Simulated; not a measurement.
# MgTiS3: what a guessed cell relaxes into

Where does this trial cell of MgTiS3 go when cell and atoms are let free?

Computed with an electronic-structure code (DFT PBE, scalar-relativistic, plane waves, PAW, unless a step's input says otherwise).

**1. The system as given**

It takes space group Pm-3m (No. 221, cubic). Conventional cell: a = 4.627 Å, b = 4.627 Å, c = 4.627 Å, α = 90.00°, β = 90.00°, γ = 90.00°. Mg (site symmetry m-3m) is surrounded by 12 S at 3.27 Å. Ti (site symmetry m-3m) is surrounded by 6 S at 2.31 Å. S (site symmetry 4/mmm) has 2 Ti at 2.31 Å and 4 Mg at 3.27 Å as nearest neighbours.

Coordinates:

```
CELL_PARAMETERS angstrom
4.62665 0.00000 0.00000
0.00000 4.62665 0.00000
0.00000 0.00000 4.62665
ATOMIC_POSITIONS crystal
Mg 0.50000 0.50000 0.50000
Ti 0.00000 0.00000 0.00000
S 0.50000 0.00000 0.00000
S 0.00000 0.50000 0.00000
S 0.00000 0.00000 0.50000
```

Recipe of the guess: perovskite family, tilts a0a0a0 (Pm-3m, No. 221). Its size is a rough estimate.

**2. A first look at the guess**

input.yaml

```yaml
crystal:
  lattice:
    - [4.62665156, 0.0, 0.0]
    - [0.0, 4.62665156, 0.0]
    - [0.0, 0.0, 4.62665156]
  atoms:
    - { symbol: Mg, position: [0.5, 0.5, 0.5] }
    - { symbol: Ti, position: [0.0, 0.0, 0.0], spin: 1.0 }
    - { symbol: S, position: [0.5, 0.0, 0.0] }
    - { symbol: S, position: [0.0, 0.5, 0.0] }
    - { symbol: S, position: [0.0, 0.0, 0.5] }
basis:
  ecutwfc: 420
kpoints:
  mp_grid: { grid: [4, 4, 4] }
hamiltonian:
  xc: pbe
scf:
  occupations: { method: gaussian, width: 0.1 }
  lower_state_search: "off"
output:
  forces: true
  stress: true
  eigenvalues: true
  populations: true
magnetization:
  spin_polarized: true
```

Run with:

```bash
$ dft run input.yaml --threads 1 --pin off --max-ram 2048MiB --backend cpu --events-out ev --progress --plain --runs-dir out
```

Log (excerpt; [...] marks lines left out):

```text
Warning: RAYON_NUM_THREADS=1 ignored (pool sized by the plan → 1); use --threads N
[...]
Pseudopotentials: kind: paw
Pseudopotential: Mg, paw, valence charge 10, recommended cutoff 420 eV (normal), Mg.paw
Pseudopotential: Ti, paw, valence charge 12, recommended cutoff 420 eV (normal), Ti.paw
Pseudopotential: S, paw, valence charge 6, recommended cutoff 420 eV (normal), S.paw
Functional definition: PBE
[...]
Crystal: 5 atoms, lattice volume = 99.038 Å³
Basis set: ecut = 420 eV, 1935 PW (Γ), exchange–correlation on 64×64×64 points (8 copies of the dense FFT grid, shifted against one another)
Bands: 26, of which v1, the nominal top of the filled ones, is band 20 counted from 1 (19 counted from 0)
Symmetry: 48 space group operations
Space group: Pm-3m (ITA 221), of the structure as read, at distance tolerance 4.6e-5 Å
Magnetic group: BNS 221.92 (UNI 1594), of the structure as read, at distance tolerance 4.6e-5 Å
k-points: 10 of 64
[...]
Starting moments: Σ|m| = 1 μB on 1 of 5 sites
[...]
SCF iter   1: F=—  HF=-7134.488436 eV  |F-HF|=—  |Δ(HF+E_count)|=         —  Δρ=4.60e-2 (↑1.93e-2 ↓4.60e-2)  dr2=7.78e0  dr2_m=3.80e-1  M=0.018 μB ∫|m|=0.536 μB  β_m=0.30  ethr=3.10e-3  ⟨swp⟩=5.7  Hψ=2423  notcnv=0
[...]
spin=Collinear: Resta preconditioning applied to the charge; magnetization (m = ρ↑ − ρ↓) channel mixes plain (no charge-response kernel on spin).
[...]
spin=Collinear: Kerker preconditioning applied to the charge; magnetization (m = ρ↑ − ρ↓) channel mixes plain (no charge-response kernel on spin).
[...]
WARN: the starting moments were not kept: the SCF closed with an absolute magnetisation of 5.8e-5 μB, where they sum to 1 μB in size (1 site). That is at most 0.1 of that sum. Measured as dr2_m measures the in/out step, that magnetisation stands 2.3e-10 eV from none, at or under the [...]
SCF converged after 21 iterations
Magnetization: 0.0000 μB (20.0000 up, 20.0000 down)
Absolute magnetization: 0.0001 μB (∫|ρ↑−ρ↓|, with the PAW one-centre terms)
Spin contamination: 0.0000 ħ² per cell (⟨S²⟩ above its minimum at these occupations)
Per-site moments (μB) at R_I (Å): [(2.2106338643482357e-5, 1.349508885558619), (-1.1910505901424972e-5, 0.95424688425), (-9.153750697967799e-7, 0.95424688425), (-9.153750697896841e-7, 0.95424688425), (-9.153750697594334e-7, 0.95424688425)]
Free energy (F): -7133.210205 eV
[...]
E sigma→0 (E₀):  -7133.203649 eV
Entropy (-TS):   -0.013111 eV (-2.622 meV/atom)
Fermi energy:    7.372178 eV
[...]
--- Forces (eV/Å), atoms counted from 1 ---
  atom   1  Mg     0.00000000    -0.00000000    -0.00000000
  atom   2  Ti    -0.00000000     0.00000000    -0.00000000
  atom   3  S      0.00000000    -0.00000000    -0.00000000
  atom   4  S      0.00000000     0.00000000    -0.00000000
  atom   5  S      0.00000000     0.00000000     0.00000000
[...]
--- Stress (GPa, compression-positive) ---
        4.169796       0.000000      -0.000000
        0.000000       4.169796      -0.000000
       -0.000000      -0.000000       4.169796
  P = ⅓ Tr σ = 4.1698 GPa (41.698 kbar)
--- Band table (eV; the first three rows and the last of 20) ---
[... band rows left out ...]
[...]
--- Löwdin populations: 5 sites ---
  site symbol       q [e]    m [muB]
     0     Mg      8.5700     0.0000
     1     Ti     11.4609    -0.0000
     2      S      6.5621    -0.0000
     3      S      6.5621    -0.0000
     4      S      6.5621    -0.0000
  spilling = 0.007071 (of n_electrons = 40.000000)
```

Run time: 14 s. Hardware: 1 thread of Arm Neoverse N1, shared host; peak memory 0.37 GiB.

By site:

| atom | Löwdin electrons |
| --- | --- |
| Mg1 | 8.57 |
| Ti2 | 11.46 |
| S3 | 6.56 |
| S4 | 6.56 |
| S5 | 6.56 |

The Löwdin counts miss 0.28 of the 40 electrons, which the atomic orbitals do not span, so they are no charges.

The probe gives pressure 4.2 GPa, largest force 0.00 eV/Å, gap on this mesh none (metal). A guess like this is first relaxed loosely on the coarse mesh.

**3. A loose first relaxation**

Changes to input.yaml since step 2:

```diff
@@ -27 +27,6 @@
   spin_polarized: true
+relax:
+  adjacent_minimum: "off"
+  f_tol: 0.04
+  max_steps: 70
+  cell: { stress_tol: 0.4 }
```

Run with:

```bash
$ dft run input.yaml --threads 1 --pin off --max-ram 2048MiB --backend cpu --events-out ev --progress --plain --runs-dir out
```

Log (excerpt; [...] marks lines left out):

```text
Warning: RAYON_NUM_THREADS=1 ignored (pool sized by the plan → 1); use --threads N
[...]
[... 5 set-up lines as earlier in the session ...]
[...]
Crystal: 5 atoms, lattice volume = 99.038 Å³
Basis set: ecut = 420 eV, 1935 PW (Γ), exchange–correlation on 64×64×64 points (8 copies of the dense FFT grid, shifted against one another)
Bands: 26, of which v1, the nominal top of the filled ones, is band 20 counted from 1 (19 counted from 0)
[... 2 set-up lines as earlier in the session ...]
Magnetic group: BNS 221.92 (UNI 1594), of the structure as read, at distance tolerance 4.6e-5 Å
k-points: 10 of 64
[...]
Starting moments: Σ|m| = 1 μB on 1 of 5 sites
[...]
WARN: the starting moments were not kept: the SCF closed with an absolute magnetisation of 6.0e-5 μB, where they sum to 1 μB in size (1 site). That is at most 0.1 of that sum. Measured as dr2_m measures the in/out step, that magnetisation stands 2.6e-10 eV from none, at or under the [...]
[... band rows left out ...]
[...]
--- Relaxed structure (3 steps of the walk, 3 accepted, 1 SCFs on fresh bases) ---
  F+E_penalty+E_count = -7133.27275378 eV   max|allowed force component| = 8.316e-30 eV/Å   (the final SCF, on the basis selected at the relaxed cell)
  cell:  # Å, volume = 103.9893 Å³
    - [4.702507862071806, -8.345696425678021e-34, 1.925929944387236e-34]
    - [-6.419766481290786e-34, 4.702507862071806, -2.567906592516314e-34]
    - [1.925929944387236e-34, -2.567906592516314e-34, 4.702507862071806]
  atoms:
    - { symbol: Mg, position: [0.5, 0.5, 0.5] }
    - { symbol: Ti, position: [5.3282385691825685e-34, -1.1655521870085947e-34, 3.3301491057384906e-35] }
    - { symbol: S, position: [0.5, 1.0545472168169974e-34, -4.995223658607894e-35] }
    - { symbol: S, position: [-2.2200994038211274e-35, 0.5, -4.995223658607894e-35] }
    - { symbol: S, position: [8.880397615306627e-35, -1.4430646124868393e-34, 0.5] }
--- Löwdin populations: 5 sites ---
  site symbol       q [e]    m [muB]
     0     Mg      8.5893    -0.0000
     1     Ti     11.4029    -0.0002
     2      S      6.5780     0.0000
     3      S      6.5780     0.0000
     4      S      6.5780     0.0000
  spilling = 0.006844 (of n_electrons = 40.000000)
```

Wall time 52 s (1 thread of Arm Neoverse N1, shared host); peak memory 0.39 GiB.

Relaxation path:

| step | energy from step 1 (eV/cell) | largest force component (eV/Å) | pressure (GPa) | volume (Å³) |
| --- | --- | --- | --- | --- |
| 1 | 0.0000 | 0.0000 | 4.17 | 99.04 |
| 2 | -0.0606 | 0.0000 | 0.65 | 103.19 |
| 3 | -0.0623 | 0.0000 | 0.05 | 103.99 |
| 4 | -0.0625 | 0.0000 | 0.05 | 103.99 |

Step 1 is the start. Step 4 repeats the geometry before it on a plane-wave basis chosen anew for that cell, so its energy need not be comparable with the rows above.

|  | before | after | change |
| --- | --- | --- | --- |
| a (Å) | 4.627 | 4.703 | +1.6 % |
| b (Å) | 4.627 | 4.703 | +1.6 % |
| c (Å) | 4.627 | 4.703 | +1.6 % |
| volume (Å³/atom) | 19.81 | 20.80 | +5.0 % |
| shortest distance (Å) | 2.313 | 2.351 | +1.6 % |
| space group (0.01 Å) | Pm-3m | Pm-3m | same |

The run keeps the 48 symmetry operations of the start, so it could not have lowered the symmetry.

Per atom:

| atom | Löwdin electrons |
| --- | --- |
| Mg1 | 8.59 |
| Ti2 | 11.40 |
| S3 | 6.58 |
| S4 | 6.58 |
| S5 | 6.58 |

The Löwdin counts miss 0.27 of the 40 electrons, which the atomic orbitals do not span, so they are no charges.

**4. Full relaxation**

The end of the coarse run is made exact in the group found at a tolerance of 0.06 Å and reduced to its primitive cell. The moments had died out, so spin is switched off.

input.yaml

```yaml
crystal:
  lattice:
    - [4.7025078621, 0.0, 0.0]
    - [0.0, 4.7025078621, 0.0]
    - [0.0, 0.0, 4.7025078621]
  atoms:
    - { symbol: Mg, position: [0.5, 0.5, 0.5] }
    - { symbol: Ti, position: [0.0, 0.0, 0.0] }
    - { symbol: S, position: [0.5, 0.0, 0.0] }
    - { symbol: S, position: [0.0, 0.5, 0.0] }
    - { symbol: S, position: [0.0, 0.0, 0.5] }
basis:
  ecutwfc: 420
kpoints:
  mp_grid: { grid: [8, 8, 8] }
hamiltonian:
  xc: pbe
scf:
  occupations: { method: gaussian, width: 0.1 }
output:
  forces: true
  stress: true
  eigenvalues: true
  write_density: true
  write_potential: true
  elf: true
  volumetric_format: npy
relax:
  adjacent_minimum: "off"
  f_tol: 0.01
  max_steps: 80
  cell: { stress_tol: 0.05 }
```

Run with:

```bash
$ dft run input.yaml --threads 1 --pin off --max-ram 2048MiB --backend cpu --events-out ev --progress --plain --runs-dir out
```

Log (excerpt; [...] marks lines left out):

```text
Warning: RAYON_NUM_THREADS=1 ignored (pool sized by the plan → 1); use --threads N
[...]
[... 5 set-up lines as earlier in the session ...]
[...]
Crystal: 5 atoms, lattice volume = 103.989 Å³
Basis set: ecut = 420 eV, 2007 PW (Γ), exchange–correlation on 64×64×64 points (8 copies of the dense FFT grid, shifted against one another)
Bands: 25, of which v1, the nominal top of the filled ones, is band 20 counted from 1 (19 counted from 0)
[... 1 set-up line as earlier in the session ...]
Space group: Pm-3m (ITA 221), of the structure as read, at distance tolerance 4.7e-5 Å
k-points: 35 of 512
[...]
  P = ⅓ Tr σ = 0.0439 GPa (0.439 kbar)
--- Band table (eV; the first three rows and the last of 35) ---
[... band rows left out ...]
[...]
--- Relaxed structure (2 steps of the walk, 2 accepted, 1 SCFs on fresh bases) ---
  F+E_penalty+E_count = -7133.26629912 eV   max|allowed force component| = 4.092e-29 eV/Å   (the final SCF, on the basis selected at the relaxed cell)
  cell:  # Å, volume = 104.3344 Å³
    - [4.707704452136039, -5.617295671129437e-35, 7.222237291452134e-35]
    - [-5.617295671129437e-35, 4.707704452136039, 1.6049416203226965e-35]
    - [-2.407412430484045e-35, 1.6049416203226965e-35, 4.707704452136039]
  atoms:
    - { symbol: Mg, position: [0.49999999999999994, 0.49999999999999994, 0.49999999999999994] }
    - { symbol: Ti, position: [-1.0665463430546352e-37, 2.2664109789911e-38, -2.6663658576365922e-39] }
    - { symbol: S, position: [0.49999999999999994, 2.2664109789911182e-38, 5.066095129509433e-38] }
    - { symbol: S, position: [1.0665463430546329e-37, 0.49999999999999994, -2.666365857636649e-39] }
    - { symbol: S, position: [1.0665463430546395e-37, 2.2664109789910848e-38, 0.49999999999999994] }
```

Run time: 35 s. Hardware: 1 thread of Arm Neoverse N1, shared host; peak memory 0.41 GiB.

Step by step:

```
step  energy from step 1 (eV/cell)  largest force component (eV/Å)  pressure (GPa)  volume (Å³)
   1                        0.0000                          0.0000            0.30       103.99
   2                       -0.0004                          0.0000            0.04       104.33
   3                       -0.0004                          0.0000            0.04       104.33
```

Step 1 is the start. Step 3 repeats the geometry before it on a plane-wave basis chosen anew for that cell, so its energy need not be comparable with the rows above.

|  | before | after | change |
| --- | --- | --- | --- |
| a (Å) | 4.703 | 4.708 | +0.1 % |
| b (Å) | 4.703 | 4.708 | +0.1 % |
| c (Å) | 4.703 | 4.708 | +0.1 % |
| volume (Å³/atom) | 20.80 | 20.87 | +0.3 % |
| shortest distance (Å) | 2.351 | 2.354 | +0.1 % |
| space group (0.01 Å) | Pm-3m | Pm-3m | same |

The run keeps the 48 symmetry operations of the start, so it could not have lowered the symmetry.

Density in a lattice plane of the grid's cell (edges 4.71 and 4.71 Å, at 0.000 of the third edge), which holds Ti and S.

Ten even steps from ' ' (-0.03 e/Å³) to '@' (10.12 e/Å³):
```
@@%%**::..        ....      ....        ..::**%%
++++--..            ..........            ..--++
::....                                      ....
                                                
                                                
                                                
....                                          ..
......                                      ....
    ....                                  ....  
      ..                                  ..    
    ....                                  ....  
......                                      ....
....                                          ..
                                                
                                                
                                                
::....                                      ....
++++--..            ..........            ..--++
@@%%**::..        ....      ....        ..::**%%
@@@@##--..      ....          ....      ..--##@@
```
Columns run along the first of these edges and rows up along the second, over one cell in 24 and 20 even steps from the bottom left corner. Atoms in the plane (fractional): Ti at (1.00, 1.00), S at (0.50, 0.00), S at (0.00, 0.50).

ELF in the same plane.

Ten even steps from ' ' (0.00) to '@' (0.86):
```
..--**##==::++@@@@@@**::..::**@@@@@@++::==##**--
**####++::..==%%@@@@%%##**##%%@@@@%%==..::++####
**++==::....--##@@@@@@@@@@@@@@@@@@##--....::==++
::::........::==##%%@@@@@@@@@@%%##==::........::
++++++==--::..::--++##%%%%%%##++--::..::--==++++
@@@@@@%%##==::....::==++++++==::....::==##%%@@@@
@@@@@@@@@@##==::......::::::......::==##@@@@@@@@
**##@@@@@@%%**--..              ..--**%%@@@@@@##
..::**@@@@@@%%++::              ::++%%@@@@@@**::
    ==%%@@@@%%**--..          ..--**%%@@@@%%==  
..::**@@@@@@%%++::              ::++%%@@@@@@**::
**##@@@@@@%%**--..              ..--**%%@@@@@@##
@@@@@@@@@@##==::......::::::......::==##@@@@@@@@
@@@@@@%%##==::....::==++++++==::....::==##%%@@@@
++++++==--::..::--++##%%%%%%##++--::..::--==++++
::::........::==##%%@@@@@@@@@@%%##==::........::
**++==::....--##@@@@@@@@@@@@@@@@@@##--....::==++
**####++::..==%%@@@@%%##**##%%@@@@%%==..::++####
..--**##==::++@@@@@@**::..::**@@@@@@++::==##**--
    ++%%++::++@@@@@@==      ==@@@@@@++::++%%++  
```
Columns run along the first of these edges and rows up along the second, over one cell in 24 and 20 even steps from the bottom left corner. Atoms in the plane (fractional): Ti at (1.00, 1.00), S at (0.50, 0.00), S at (0.00, 0.50).

Both are smooth fields of the valence electrons: close to the nuclei they are not physical.

The highest ELF values outside the cores: 0.86 in the shell around S, 0.8 Å from S.

**5. Outcome**

```
                              quantity                                                                      value
symmetry at the end (tolerance 0.05 Å)                                                space group Pm-3m (No. 221)
                     conventional cell  a = 4.708 Å, b = 4.708 Å, c = 4.708 Å, α = 90.00°, β = 90.00°, γ = 90.00°
                                volume                                                              20.87 Å³/atom
              energy over the elements                                                              -0.72 eV/atom
                       gap on the mesh                                                               none (metal)
```

**Reading.** The space group Pm-3m (No. 221) is kept, and the volume per atom grows by 5.3 % from the first guess. A negative formation energy is needed for stability but isn't enough; other structures and compounds were not set against it here. No finished test with a distortion of lower symmetry is shown, so the end may be a saddle point. Other magnetic orders were not searched.
